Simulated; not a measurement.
**Sc2Be: a trial structure relaxed**

Where does Sc2Be go from the start given, cubic Laves (C15) type (Fd-3m, No. 227)?

Method: DFT r2SCAN, scalar-relativistic, plane waves, PAW.

1 further run of the same task is left out (it didn't finish).

### 1 The system as given

It takes space group Fd-3m (No. 227, cubic). The conventional cell has a = 7.197 Å, b = 7.197 Å, c = 7.197 Å, α = 90.00°, β = 90.00°, γ = 90.00°. Sc (site symmetry -3m) is surrounded by 6 Sc at 2.54 Å. Be (site symmetry -43m) has 12 Sc at 2.98 Å and 4 Be at 3.12 Å as nearest neighbours.

As a file:

```cif
data_structure
_symmetry_space_group_name_H-M 'P 1'
_symmetry_Int_Tables_number 1
_cell_length_a 5.0892
_cell_length_b 5.0892
_cell_length_c 5.0892
_cell_angle_alpha 60.000
_cell_angle_beta 60.000
_cell_angle_gamma 60.000
_cell_volume 93.20
loop_
_atom_site_label
_atom_site_type_symbol
_atom_site_fract_x
_atom_site_fract_y
_atom_site_fract_z
_atom_site_occupancy
Sc1 Sc 0.62500 0.62500 0.62500 1
Sc2 Sc 0.12500 0.62500 0.62500 1
Sc3 Sc 0.62500 0.62500 0.12500 1
Sc4 Sc 0.62500 0.12500 0.62500 1
Be1 Be 0.00000 0.00000 0.00000 1
Be2 Be 0.25000 0.25000 0.25000 1
```

### 2 Quick check of gap, pressure and forces

input.yaml

```yaml
crystal:
  lattice:
    - [0.0, 3.5985899462, 3.5985899462]
    - [3.5985899462, 0.0, 3.5985899462]
    - [3.5985899462, 3.5985899462, 0.0]
  atoms:
    - { symbol: Sc, position: [0.625, 0.625, 0.625] }
    - { symbol: Sc, position: [0.125, 0.625, 0.625] }
    - { symbol: Sc, position: [0.625, 0.625, 0.125] }
    - { symbol: Sc, position: [0.625, 0.125, 0.625] }
    - { symbol: Be, position: [0.0, 0.0, 0.0] }
    - { symbol: Be, position: [0.25, 0.25, 0.25] }
basis:
  ecutwfc: 500
kpoints:
  mp_grid: { grid: [4, 4, 4] }
hamiltonian:
  xc: r2scan
scf:
  occupations: { method: gaussian, width: 0.1 }
  lower_state_search: "off"
output:
  forces: true
  stress: true
  eigenvalues: true
```

The run is started by

```bash
$ dft run input.yaml --threads 1 --pin off --max-ram 2560MiB --backend cpu --events-out ev --progress --plain --runs-dir out
```

Output (excerpt; [...] marks lines left out):

```text
[...]
SCF converged after 8 iterations
Free energy (F): -8742.736511 eV
[...]
E sigma→0 (E₀):  -8742.728572 eV
Entropy (-TS):   -0.015878 eV (-2.646 meV/atom)
Fermi energy:    11.537628 eV
[...]
--- Forces (eV/Å), atoms counted from 1 ---
  atom   1  Sc     0.00000000    -0.00000000    -0.00000000
  atom   2  Sc     0.00000000     0.00000000     0.00000000
  atom   3  Sc     0.00000000    -0.00000000     0.00000000
  atom   4  Sc     0.00000000    -0.00000000     0.00000000
  atom   5  Be     0.00000000    -0.00000000    -0.00000000
  atom   6  Be     0.00000000    -0.00000000     0.00000000
[...]
--- Stress (GPa, compression-positive) ---
       19.115865      -0.000000       0.000000
       -0.000000      19.115865      -0.000000
        0.000000      -0.000000      19.115865
  P = ⅓ Tr σ = 19.1159 GPa (191.159 kbar)
--- Band table (eV; the first three rows and the last of 8) ---
[...]
```

Run time: 3.2 s. Hardware: 1 thread of Intel Xeon 6975P-C (Granite Rapids), shared host; peak memory 0.67 GiB.

From the probe: pressure 19.1 GPa, largest force 0.00 eV/Å, gap on this mesh none (metal). Stress or forces are large, so a loose relaxation on a coarse mesh comes first.

### 3 Coarse relaxation

input.yaml: that of step 2 with these lines changed.

```diff
@@ -25 +25,6 @@
   eigenvalues: true
+relax:
+  adjacent_minimum: "off"
+  f_tol: 0.04
+  max_steps: 70
+  cell: { stress_tol: 0.4 }
```

The run is started by

```bash
$ dft run input.yaml --threads 1 --pin off --max-ram 2560MiB --backend cpu --events-out ev --progress --plain --runs-dir out
```

Output:

```text
Warning: RAYON_NUM_THREADS=1 ignored (pool sized by the plan → 1); use --threads N
Engine: dft, x86_64-unknown-linux-gnu
Pseudopotentials: kind: paw
Pseudopotential: Sc, paw, valence charge 11, recommended cutoff 500 eV (meta_gga), Sc.paw
Pseudopotential: Be, paw, valence charge 2, recommended cutoff 500 eV (meta_gga), Be.paw
Functional definition: r2SCAN
  parameter k0 = 0.174
  parameter k1 = 0.065
  parameter a1 = 4.9479
  exchange = r2scan_x(k0 = k0, k1 = k1, a1 = a1)
  correlation = r2scan_c
Crystal: 6 atoms, lattice volume = 93.202 Å³
Basis set: ecut = 500 eV, 2421 PW (Γ), exchange–correlation on 160×160×160 points (64 copies of the dense FFT grid, shifted against one another)
Bands: 30, of which v1, the nominal top of the filled ones, is band 24 counted from 1 (23 counted from 0)
Symmetry: 48 space group operations
Space group: Fd-3m (ITA 227), of the structure as read, at distance tolerance 4.5e-5 Å
k-points: 8 of 64
Non-local potential: Sc, projectors of the file, l = 0: 3, l = 1: 2, l = 2: 3, l = 3: 1
Non-local potential: Be, projectors of the file, l = 0: 2, l = 1: 2, l = 2: 1
PAW form: soft (Blöchl's): semilocal exchange-correlation on the pseudo side does not see the compensation charge
PAW frozen core: Sc, regenerated for the run's functional (the file was generated under x = pbe(κ = 0.804, μ = 0.2195149727645171), c = pbe(β = 0.06672455060314922))
PAW frozen core: Be, regenerated for the run's functional (the file was generated under x = pbe(κ = 0.804, μ = 0.2195149727645171), c = pbe(β = 0.06672455060314922))
PAW one-centre angular grid: Sc, 590 points (default); XC on 160 Gauss nodes
PAW one-centre angular grid: Be, 302 points (default); XC on 255 of its mesh's 2635 points in the sphere
Initial density: superposition of atomic densities (neutral atoms: chi_scale 0, normalization atom), corrected by the library's trained network
Initial wavefunctions: pseudopotential atomic-orbital guess
Functional: x = r2scan, c = r2scan; τ floored in thin density (d = 2e-4 eV/Å³)
SCF iter   1: F=-8742.685600 eV  HF=-8742.414737 eV  |F-HF|=2.71e-1  |Δ(HF+E_count)|=         —  Δρ=1.29e-2  dr2=9.75e-2  dr2_τ=1.26e-1  ethr=1.77e-3  ⟨swp⟩=6.4  Hψ=1097  notcnv=0
preconditioner: auto → Kerker (q_TF=auto, 2.443 Å⁻¹)  [metal: Δε(μ)=0.083 eV  Ē_g=3.374 eV  σ=0.100 eV  W_gap=0.38  n_scr=14 (ndim 8)  ℏωp=15.4 eV  f_vac=0.000  D(μ)=3.24/eV (n_scr^D=26)]
SCF iter   2: F=-8742.731230 eV  HF=-8742.726827 eV  |F-HF|=4.40e-3  |Δ(HF+E_count)|=   3.12e-1  Δρ=7.10e-3  dr2=2.83e-2  dr2_τ=1.23e-3  ethr=2.03e-4  ⟨swp⟩=2.0  Hψ=542  notcnv=0  defer=2
SCF iter   3: F=-8742.735619 eV  HF=-8742.735407 eV  |F-HF|=2.12e-4  |Δ(HF+E_count)|=   8.58e-3  Δρ=1.88e-3  dr2=3.38e-3  dr2_τ=2.08e-4  ethr=5.89e-5  ⟨swp⟩=3.0  Hψ=484  notcnv=0  defer=2
SCF iter   4: F=-8742.736481 eV  HF=-8742.736402 eV  |F-HF|=7.88e-5  |Δ(HF+E_count)|=   9.95e-4  Δρ=5.33e-4  dr2=2.20e-4  dr2_τ=3.09e-5  ethr=7.04e-6  ⟨swp⟩=2.2  Hψ=330  notcnv=0  defer=2
SCF iter   5: F=-8742.736511 eV  HF=-8742.736506 eV  |F-HF|=5.01e-6  |Δ(HF+E_count)|=   1.05e-4  Δρ=1.18e-4  dr2=9.15e-6  dr2_τ=5.06e-7  ethr=4.58e-7  ⟨swp⟩=3.0  Hψ=462  notcnv=0  defer=2
SCF iter   6: F=-8742.736511 eV  HF=-8742.736511 eV  |F-HF|=8.54e-8  |Δ(HF+E_count)|=   4.35e-6  Δρ=2.83e-5  dr2=9.03e-7  dr2_τ=1.62e-8  ethr=1.91e-8  ⟨swp⟩=2.0  Hψ=304  notcnv=0  defer=2
SCF iter   7: F=-8742.736511 eV  HF=-8742.736511 eV  |F-HF|=6.30e-8  |Δ(HF+E_count)|=   1.65e-7  Δρ=7.70e-6  dr2=1.17e-7  dr2_τ=1.68e-9  ethr=2.08e-10  ⟨swp⟩=6.9  Hψ=874  notcnv=0
SCF iter   8: F=-8742.736511 eV  HF=-8742.736511 eV  |F-HF|=9.51e-10  |Δ(HF+E_count)|=   1.35e-8  Δρ=1.60e-6  dr2=3.25e-9  dr2_τ=5.24e-11  ethr=2.08e-10  ⟨swp⟩=4.0  Hψ=723  notcnv=0
SCF 1 converged in 8 iterations: F = -8742.736511 eV  dr2 = 3.25e-9
relax step   1: F+E_penalty+E_count = -8742.73651099 eV  Δ(F+E_penalty+E_count) = +0.000e0 eV  max|allowed force component| = 3.951e-18 eV/Å  Δτ_max = 0.0000 Å  P = +19.116 GPa  Ω = 93.202 Å³  (8 SCF iters, dr2 threshold 1.00e-7 eV, accepted)
Crystal: 6 atoms, lattice volume = 107.509 Å³
Basis set: ecut = 500 eV, 2733 PW (Γ), exchange–correlation on 160×160×160 points (64 copies of the dense FFT grid, shifted against one another)
Initial density: handed on by an earlier stage of this run
Initial wavefunctions: those handed on with the density
iter 1 solved again at ethr=7.29e-4 eV; its pass at ethr=3.10e-3 eV (dr2=3.50e-1 eV) is discarded
SCF iter   1: F=-8743.610674 eV  HF=-8743.067513 eV  |F-HF|=5.43e-1  |Δ(HF+E_count)|=         —  Δρ=9.93e-3  dr2=3.49e-1  dr2_τ=6.55e-1  ethr=7.29e-4  ⟨swp⟩=1.0  Hψ=1273  notcnv=0
preconditioner: auto → Kerker (q_TF=auto, 2.385 Å⁻¹)  [metal: Δε(μ)=0.091 eV  Ē_g=3.112 eV  σ=0.100 eV  W_gap=0.44  n_scr=26 (ndim 8)  ℏωp=14.3 eV  f_vac=0.000  D(μ)=4.04/eV (n_scr^D=26)]
SCF iter   2: F=-8743.828345 eV  HF=-8743.856865 eV  |F-HF|=2.85e-2  |Δ(HF+E_count)|=   7.89e-1  Δρ=4.11e-3  dr2=4.91e-2  dr2_τ=1.41e-3  ethr=7.27e-4  ⟨swp⟩=2.2  Hψ=484  notcnv=0
preconditioner: auto → Resta (q_TF=auto, 2.385 Å⁻¹)  ε∞=22.2  [insulator: Δε(μ)=0.110 eV  Ē_g=3.114 eV  σ=0.100 eV  W_gap=0.53  n_scr=26 (ndim 8)  ℏωp=14.3 eV  f_vac=0.000  D(μ)=3.72/eV (n_scr^D=26)  ε∞_Penn≈22.2]
SCF iter   3: F=-8743.850984 eV  HF=-8743.852703 eV  |F-HF|=1.72e-3  |Δ(HF+E_count)|=   4.16e-3  Δρ=1.82e-3  dr2=5.36e-3  dr2_τ=1.11e-4  ethr=1.02e-4  ⟨swp⟩=2.0  Hψ=386  notcnv=0
SCF iter   4: F=-8743.852223 eV  HF=-8743.852371 eV  |F-HF|=1.48e-4  |Δ(HF+E_count)|=   3.33e-4  Δρ=5.76e-4  dr2=6.36e-4  dr2_τ=3.62e-5  ethr=1.12e-5  ⟨swp⟩=2.4  Hψ=361  notcnv=0
SCF iter   5: F=-8743.852373 eV  HF=-8743.852386 eV  |F-HF|=1.23e-5  |Δ(HF+E_count)|=   1.52e-5  Δρ=1.33e-4  dr2=2.63e-5  dr2_τ=6.55e-7  ethr=1.33e-6  ⟨swp⟩=2.0  Hψ=341  notcnv=0
SCF iter   6: F=-8743.852390 eV  HF=-8743.852392 eV  |F-HF|=1.47e-6  |Δ(HF+E_count)|=   5.75e-6  Δρ=5.03e-5  dr2=3.04e-6  dr2_τ=1.21e-7  ethr=5.47e-8  ⟨swp⟩=2.0  Hψ=298  notcnv=0
SCF iter   7: F=-8743.852391 eV  HF=-8743.852391 eV  |F-HF|=2.73e-7  |Δ(HF+E_count)|=   4.60e-7  Δρ=1.43e-5  dr2=4.68e-7  dr2_τ=5.99e-9  ethr=1.25e-9  ⟨swp⟩=6.0  Hψ=911  notcnv=0
SCF 2 converged in 7 iterations: F = -8743.852391 eV  dr2 = 4.68e-7
relax step   2: F+E_penalty+E_count = -8743.85239078 eV  Δ(F+E_penalty+E_count) = -1.116e0 eV  max|allowed force component| = 8.095e-18 eV/Å  Δτ_max = 0.0000 Å  P = +7.165 GPa  Ω = 107.509 Å³  energy of the carried Pulay correction = -6.487e-3 eV  (7 SCF iters, dr2 threshold 6.00e-7 eV, accepted)
Crystal: 6 atoms, lattice volume = 118.371 Å³
Basis set: ecut = 500 eV, 2975 PW (Γ), exchange–correlation on 160×160×160 points (64 copies of the dense FFT grid, shifted against one another)
iter 1 solved again at ethr=3.19e-4 eV; its pass at ethr=3.10e-3 eV (dr2=1.53e-1 eV) is discarded
SCF iter   1: F=-8744.025419 eV  HF=-8743.750860 eV  |F-HF|=2.75e-1  |Δ(HF+E_count)|=         —  Δρ=6.07e-3  dr2=1.53e-1  dr2_τ=2.78e-1  ethr=3.19e-4  ⟨swp⟩=1.0  Hψ=1291  notcnv=0
preconditioner: auto → Kerker (q_TF=auto, 2.347 Å⁻¹)  [metal: Δε(μ)=0.085 eV  Ē_g=2.946 eV  σ=0.100 eV  W_gap=0.43  n_scr=26 (ndim 8)  ℏωp=13.7 eV  f_vac=0.000  D(μ)=4.68/eV (n_scr^D=50)]
SCF iter   2: F=-8744.122536 eV  HF=-8744.135893 eV  |F-HF|=1.34e-2  |Δ(HF+E_count)|=   3.85e-1  Δρ=2.52e-3  dr2=2.16e-2  dr2_τ=5.64e-4  ethr=3.18e-4  ⟨swp⟩=2.2  Hψ=484  notcnv=0
SCF iter   3: F=-8744.132730 eV  HF=-8744.133334 eV  |F-HF|=6.04e-4  |Δ(HF+E_count)|=   2.56e-3  Δρ=1.07e-3  dr2=2.13e-3  dr2_τ=3.57e-5  ethr=4.50e-5  ⟨swp⟩=2.0  Hψ=336  notcnv=0
SCF iter   4: F=-8744.133231 eV  HF=-8744.133290 eV  |F-HF|=5.87e-5  |Δ(HF+E_count)|=   4.41e-5  Δρ=3.17e-4  dr2=1.51e-4  dr2_τ=2.65e-5  ethr=4.43e-6  ⟨swp⟩=2.5  Hψ=409  notcnv=0
SCF iter   5: F=-8744.133273 eV  HF=-8744.133287 eV  |F-HF|=1.45e-5  |Δ(HF+E_count)|=   2.76e-6  Δρ=1.25e-4  dr2=2.92e-5  dr2_τ=4.48e-7  ethr=3.14e-7  ⟨swp⟩=2.8  Hψ=399  notcnv=0
SCF iter   6: F=-8744.133283 eV  HF=-8744.133285 eV  |F-HF|=1.21e-6  |Δ(HF+E_count)|=   2.69e-6  Δρ=4.14e-5  dr2=2.68e-6  dr2_τ=9.19e-8  ethr=6.09e-8  ⟨swp⟩=2.0  Hψ=305  notcnv=0
SCF iter   7: F=-8744.133284 eV  HF=-8744.133284 eV  |F-HF|=1.36e-7  |Δ(HF+E_count)|=   2.51e-7  Δρ=1.04e-5  dr2=2.61e-7  dr2_τ=4.65e-9  ethr=1.25e-9  ⟨swp⟩=5.5  Hψ=902  notcnv=0
SCF 3 converged in 7 iterations: F = -8744.133284 eV  dr2 = 2.61e-7
relax step   3: F+E_penalty+E_count = -8744.13328420 eV  Δ(F+E_penalty+E_count) = -2.809e-1 eV  max|allowed force component| = 1.388e-17 eV/Å  Δτ_max = 0.0000 Å  P = +1.611 GPa  Ω = 118.371 Å³  energy of the carried Pulay correction = -1.083e-2 eV  (7 SCF iters, dr2 threshold 6.00e-7 eV, accepted)
Crystal: 6 atoms, lattice volume = 121.942 Å³
Basis set: ecut = 500 eV, 3119 PW (Γ), exchange–correlation on 160×160×160 points (64 copies of the dense FFT grid, shifted against one another)
iter 1 solved again at ethr=2.72e-5 eV; its pass at ethr=3.10e-3 eV (dr2=1.30e-2 eV) is discarded
SCF iter   1: F=-8744.142608 eV  HF=-8744.110078 eV  |F-HF|=3.25e-2  |Δ(HF+E_count)|=         —  Δρ=1.71e-3  dr2=1.27e-2  dr2_τ=2.51e-2  ethr=2.72e-5  ⟨swp⟩=1.0  Hψ=1269  notcnv=0
preconditioner: auto → Kerker (q_TF=auto, 2.336 Å⁻¹)  [metal: Δε(μ)=0.048 eV  Ē_g=2.880 eV  σ=0.100 eV  W_gap=0.26  n_scr=26 (ndim 8)  ℏωp=13.5 eV  f_vac=0.000  D(μ)=4.99/eV (n_scr^D=50)]
SCF iter   2: F=-8744.150818 eV  HF=-8744.152124 eV  |F-HF|=1.31e-3  |Δ(HF+E_count)|=   4.20e-2  Δρ=7.56e-4  dr2=2.03e-3  dr2_τ=4.69e-5  ethr=2.64e-5  ⟨swp⟩=2.0  Hψ=435  notcnv=0
SCF iter   3: F=-8744.151786 eV  HF=-8744.151826 eV  |F-HF|=3.94e-5  |Δ(HF+E_count)|=   2.99e-4  Δρ=2.97e-4  dr2=1.65e-4  dr2_τ=2.88e-6  ethr=4.22e-6  ⟨swp⟩=2.0  Hψ=336  notcnv=0
SCF iter   4: F=-8744.151824 eV  HF=-8744.151831 eV  |F-HF|=6.69e-6  |Δ(HF+E_count)|=   5.46e-6  Δρ=9.59e-5  dr2=1.18e-5  dr2_τ=2.32e-6  ethr=3.44e-7  ⟨swp⟩=3.0  Hψ=448  notcnv=0
SCF iter   5: F=-8744.151828 eV  HF=-8744.151829 eV  |F-HF|=5.74e-7  |Δ(HF+E_count)|=   2.28e-6  Δρ=3.33e-5  dr2=1.96e-6  dr2_τ=2.32e-8  ethr=2.46e-8  ⟨swp⟩=3.0  Hψ=443  notcnv=0
SCF iter   6: F=-8744.151829 eV  HF=-8744.151829 eV  |F-HF|=1.98e-8  |Δ(HF+E_count)|=   9.11e-9  Δρ=8.62e-6  dr2=9.99e-8  dr2_τ=5.45e-9  ethr=1.25e-9  ⟨swp⟩=5.1  Hψ=883  notcnv=0
SCF 4 converged in 6 iterations: F = -8744.151829 eV  dr2 = 9.99e-8
relax step   4: F+E_penalty+E_count = -8744.15182869 eV  Δ(F+E_penalty+E_count) = -1.854e-2 eV  max|allowed force component| = 2.217e-17 eV/Å  Δτ_max = 0.0000 Å  P = +0.200 GPa  Ω = 121.942 Å³  energy of the carried Pulay correction = -1.217e-2 eV  (6 SCF iters, dr2 threshold 6.00e-7 eV, accepted)
Basis set: ecut = 500 eV, 3119 PW (Γ), exchange–correlation on 180×180×180 points (64 copies of the dense FFT grid, shifted against one another)
Initial wavefunctions: pseudopotential atomic-orbital guess (no wavefunctions were taken with the density)
iter 1 solved again at ethr=1.92e-6 eV; its pass at ethr=3.10e-3 eV (dr2=9.20e-4 eV) is discarded
SCF iter   1: F=-8744.169233 eV  HF=-8744.169084 eV  |F-HF|=1.49e-4  |Δ(HF+E_count)|=         —  Δρ=7.22e-4  dr2=7.67e-5  dr2_τ=6.18e-4  ethr=1.92e-6  ⟨swp⟩=3.0  Hψ=1695  notcnv=0
preconditioner: auto → Kerker (q_TF=auto, 2.336 Å⁻¹)  [metal: Δε(μ)=0.064 eV  Ē_g=2.859 eV  σ=0.100 eV  W_gap=0.32  n_scr=26 (ndim 8)  ℏωp=13.5 eV  f_vac=0.000  D(μ)=5.04/eV (n_scr^D=50)]
SCF iter   2: F=-8744.169241 eV  HF=-8744.169206 eV  |F-HF|=3.48e-5  |Δ(HF+E_count)|=   1.22e-4  Δρ=3.85e-4  dr2=2.27e-5  dr2_τ=2.56e-5  ethr=1.60e-7  ⟨swp⟩=3.0  Hψ=482  notcnv=0
SCF iter   3: F=-8744.169244 eV  HF=-8744.169244 eV  |F-HF|=3.69e-7  |Δ(HF+E_count)|=   3.78e-5  Δρ=2.66e-5  dr2=1.25e-7  dr2_τ=1.92e-7  ethr=4.72e-8  ⟨swp⟩=3.0  Hψ=511  notcnv=0
SCF iter   4: F=-8744.169318 eV  HF=-8744.169318 eV  |F-HF|=1.71e-8  |Δ(HF+E_count)|=   7.42e-5  Δρ=3.01e-6  dr2=5.41e-9  dr2_τ=1.86e-9  ethr=2.60e-10  ⟨swp⟩=2.0  Hψ=435  notcnv=0
SCF iter   5: F=-8744.169318 eV  HF=-8744.169318 eV  |F-HF|=1.44e-10  |Δ(HF+E_count)|=   1.89e-8  Δρ=5.03e-7  dr2=1.97e-10  dr2_τ=4.60e-11  ethr=8.00e-12  ⟨swp⟩=4.4  Hψ=736  notcnv=0
SCF 5 converged in 5 iterations: F = -8744.169318 eV  dr2 = 1.97e-10
relax step   5: F+E_penalty+E_count = -8744.16931798 eV  Δ(F+E_penalty+E_count) = -1.749e-2 eV  max|allowed force component| = 1.542e-17 eV/Å  Δτ_max = 0.0000 Å  P = +0.239 GPa  Ω = 121.942 Å³  stress off target by 2.39e-1 GPa  SCF on the basis re-selected at this cell (its energy is not comparable with the rows above)  (5 SCF iters)
basis re-selected at this cell: Δ(F+E_penalty+E_count) = -1.749e-2 eV, ΔP = +0.039 GPa vs the last step (what re-selecting the basis moved, of the pressure what is left beyond the Pulay correction that the steps carried, after the strain that the cell walked since its last selection, with what the two solves' SCF thresholds leave and, on support functions, any second-order correction that the steps lacked; it is no measure of the basis error at this ecutwfc). The dense FFT grid was sized anew with the basis: this SCF ran on 45×45×45 points, the steps before it on 40×40×40, so part of this shift can come from that change (see relax.cell in the input reference). This SCF's stress stands 2.39e-1 GPa from its target on what of the cell is left free (relax.cell.stress_tol is 4.00e-1 GPa) and its largest allowed force component is 1.54e-17 eV/Å (relax.f_tol is 4.00e-2 eV/Å): within both
SCF converged after 5 iterations
Free energy (F): -8744.169318 eV
Harris-Foulkes:  -8744.169318 eV  (|F-HF|=1.44e-10)
Internal energy: -8744.144143 eV  (E = F + TS)
E sigma→0 (E₀):  -8744.156730 eV
Entropy (-TS):   -0.025175 eV (-4.196 meV/atom)
Fermi energy:    8.440850 eV
--- Per-component energies (eV) ---
  E_band       = -736.175329
  E_kinetic    = 1082.908496
  E_local      = -4185.739195  (includes V_loc(G=0)·N_el)
  E_nonlocal   = 345.718159
  E_hartree    = 1542.228359
  E_xc         = -435.222350
  E_vxc        = -607.433681  (∫ρ·V_xc dr)
  E_paw        = -3981.899018  (= ΣΔE_a)
  E_vpaw       = -495.512614  (= ΣTr[D̂ρ^β])
  E_aug_tail   = 0.000019  (compensation charges beyond the density's cutoff)
  E_vtau       = 39.426527  (kinetic-family band-sum trace: ∫τ·v_τ [+ j·A + Jᵃ·Aᵃ] dr)
  E_ewald      = -3111.160589
  E_core_change = -0.978022  (= ΣΔE_core)
  E_smearing   = -0.025175  (= −TS)
  E_closure    = 0.000000  (closes the sum)
  Σ components = -8744.169318   (vs F -8744.169318, Δ=0.00e0)
--- Forces (eV/Å), atoms counted from 1 ---
  atom   1  Sc     0.00000000    -0.00000000     0.00000000
  atom   2  Sc     0.00000000    -0.00000000     0.00000000
  atom   3  Sc     0.00000000    -0.00000000    -0.00000000
  atom   4  Sc     0.00000000    -0.00000000    -0.00000000
  atom   5  Be    -0.00000000    -0.00000000     0.00000000
  atom   6  Be     0.00000000     0.00000000    -0.00000000
  max |Σ_I F_I| component: 4.63e-18 eV/Å
--- Stress (GPa, compression-positive) ---
        0.238874      -0.000000      -0.000000
       -0.000000       0.238874      -0.000000
       -0.000000      -0.000000       0.238874
  P = ⅓ Tr σ = 0.2389 GPa (2.389 kbar)
--- Band table (eV; the first three rows and the last of 8) ---
  k-point 0: bands = ["-43.0991", "-42.8425", "-42.8425", "-42.8425", "-21.6068", "-20.9990", "-20.9990", "-20.9990", "-20.8133", "-20.8133", "-20.3463", "-20.3463", "-20.3463", "-20.1200", "-20.1200", "-20.1200", "2.0749", "5.3483", "6.6135", "6.6135", "6.6135", "7.6007", "7.6007", "7.6007", "8.8945", "9.0227", "9.0227", "9.3599", "9.3599", "9.3599"]
  k-point 1: bands = ["-43.0728", "-42.8701", "-42.8426", "-42.8426", "-21.4861", "-20.9569", "-20.9498", "-20.9498", "-20.7787", "-20.7787", "-20.4181", "-20.4181", "-20.3462", "-20.3064", "-20.1389", "-20.1389", "2.5777", "5.5287", "5.9000", "6.8996", "6.8996", "7.1159", "7.6965", "7.6965", "8.9475", "8.9475", "9.0849", "9.5331", "9.5331", "9.8224"]
  k-point 2: bands = ["-43.0360", "-42.9081", "-42.8427", "-42.8427", "-21.3537", "-20.9128", "-20.9128", "-20.7596", "-20.6597", "-20.6420", "-20.6420", "-20.5857", "-20.5857", "-20.3461", "-20.1519", "-20.1519", "3.7549", "4.1636", "5.9494", "7.3060", "7.3605", "7.3605", "7.6710", "7.6710", "8.8429", "8.8429", "8.8640", "9.4503", "9.9823", "9.9823"]
  k-point 7: bands = ["-42.9724", "-42.9724", "-42.8429", "-42.8429", "-21.0608", "-21.0608", "-20.8362", "-20.8362", "-20.6491", "-20.6491", "-20.6393", "-20.6393", "-20.4461", "-20.4461", "-20.2328", "-20.2328", "4.5513", "4.5513", "5.7043", "5.7043", "7.7383", "7.7383", "7.9213", "7.9213", "8.8819", "8.8819", "8.9431", "8.9431", "9.6570", "9.6570"]
--- Relaxed structure (4 steps of the walk, 4 accepted, 1 SCFs on fresh bases) ---
  F+E_penalty+E_count = -8744.16931798 eV   max|allowed force component| = 1.542e-17 eV/Å   (the final SCF, on the basis selected at the relaxed cell)
  cell:  # Å, volume = 121.9423 Å³
    - [-5.031679882484397e-34, 3.935876174001149, 3.935876174001149]
    - [3.935876174001149, -1.962912460485012e-33, 3.935876174001149]
    - [3.935876174001149, 3.935876174001149, -9.884225591937305e-34]
  atoms:
    - { symbol: Sc, position: [0.6249999999999999, 0.6249999999999999, 0.6249999999999999] }
    - { symbol: Sc, position: [0.125, 0.6249999999999999, 0.6249999999999998] }
    - { symbol: Sc, position: [0.6249999999999999, 0.6249999999999999, 0.125] }
    - { symbol: Sc, position: [0.6249999999999999, 0.125, 0.6249999999999998] }
    - { symbol: Be, position: [-4.11636497427675e-34, 5.340054985251859e-34, 3.163522068995827e-34] }
    - { symbol: Be, position: [0.24999999999999997, 0.24999999999999997, 0.24999999999999997] }
```

Wall time 15 s (1 thread of Intel Xeon 6975P-C (Granite Rapids), shared host); peak memory 0.82 GiB.

The steps of the relaxation:

| step | energy from step 1 (eV/cell) | largest force component (eV/Å) | pressure (GPa) | volume (Å³) |
| --- | --- | --- | --- | --- |
| 1 | 0.0000 | 0.0000 | 19.12 | 93.20 |
| 2 | -1.1159 | 0.0000 | 7.17 | 107.51 |
| 3 | -1.3968 | 0.0000 | 1.61 | 118.37 |
| 4 | -1.4153 | 0.0000 | 0.20 | 121.94 |
| 5 | -1.4328 | 0.0000 | 0.24 | 121.94 |

Step 1 is the start. Step 5 repeats the geometry before it on a plane-wave basis chosen anew for that cell, so its energy need not be comparable with the rows above.

Lengths and angles in the start's conventional setting:

|  | before | after | change |
| --- | --- | --- | --- |
| a (Å) | 7.197 | 7.872 | +9.4 % |
| b (Å) | 7.197 | 7.872 | +9.4 % |
| c (Å) | 7.197 | 7.872 | +9.4 % |
| volume (Å³/atom) | 15.53 | 20.32 | +30.8 % |
| shortest distance (Å) | 2.545 | 2.783 | +9.4 % |
| space group (0.01 Å) | Fd-3m | Fd-3m | same |

Forces and stress were held to the start's 48 operations: a distortion of lower symmetry was not tested.

[end of part 1 of 3]
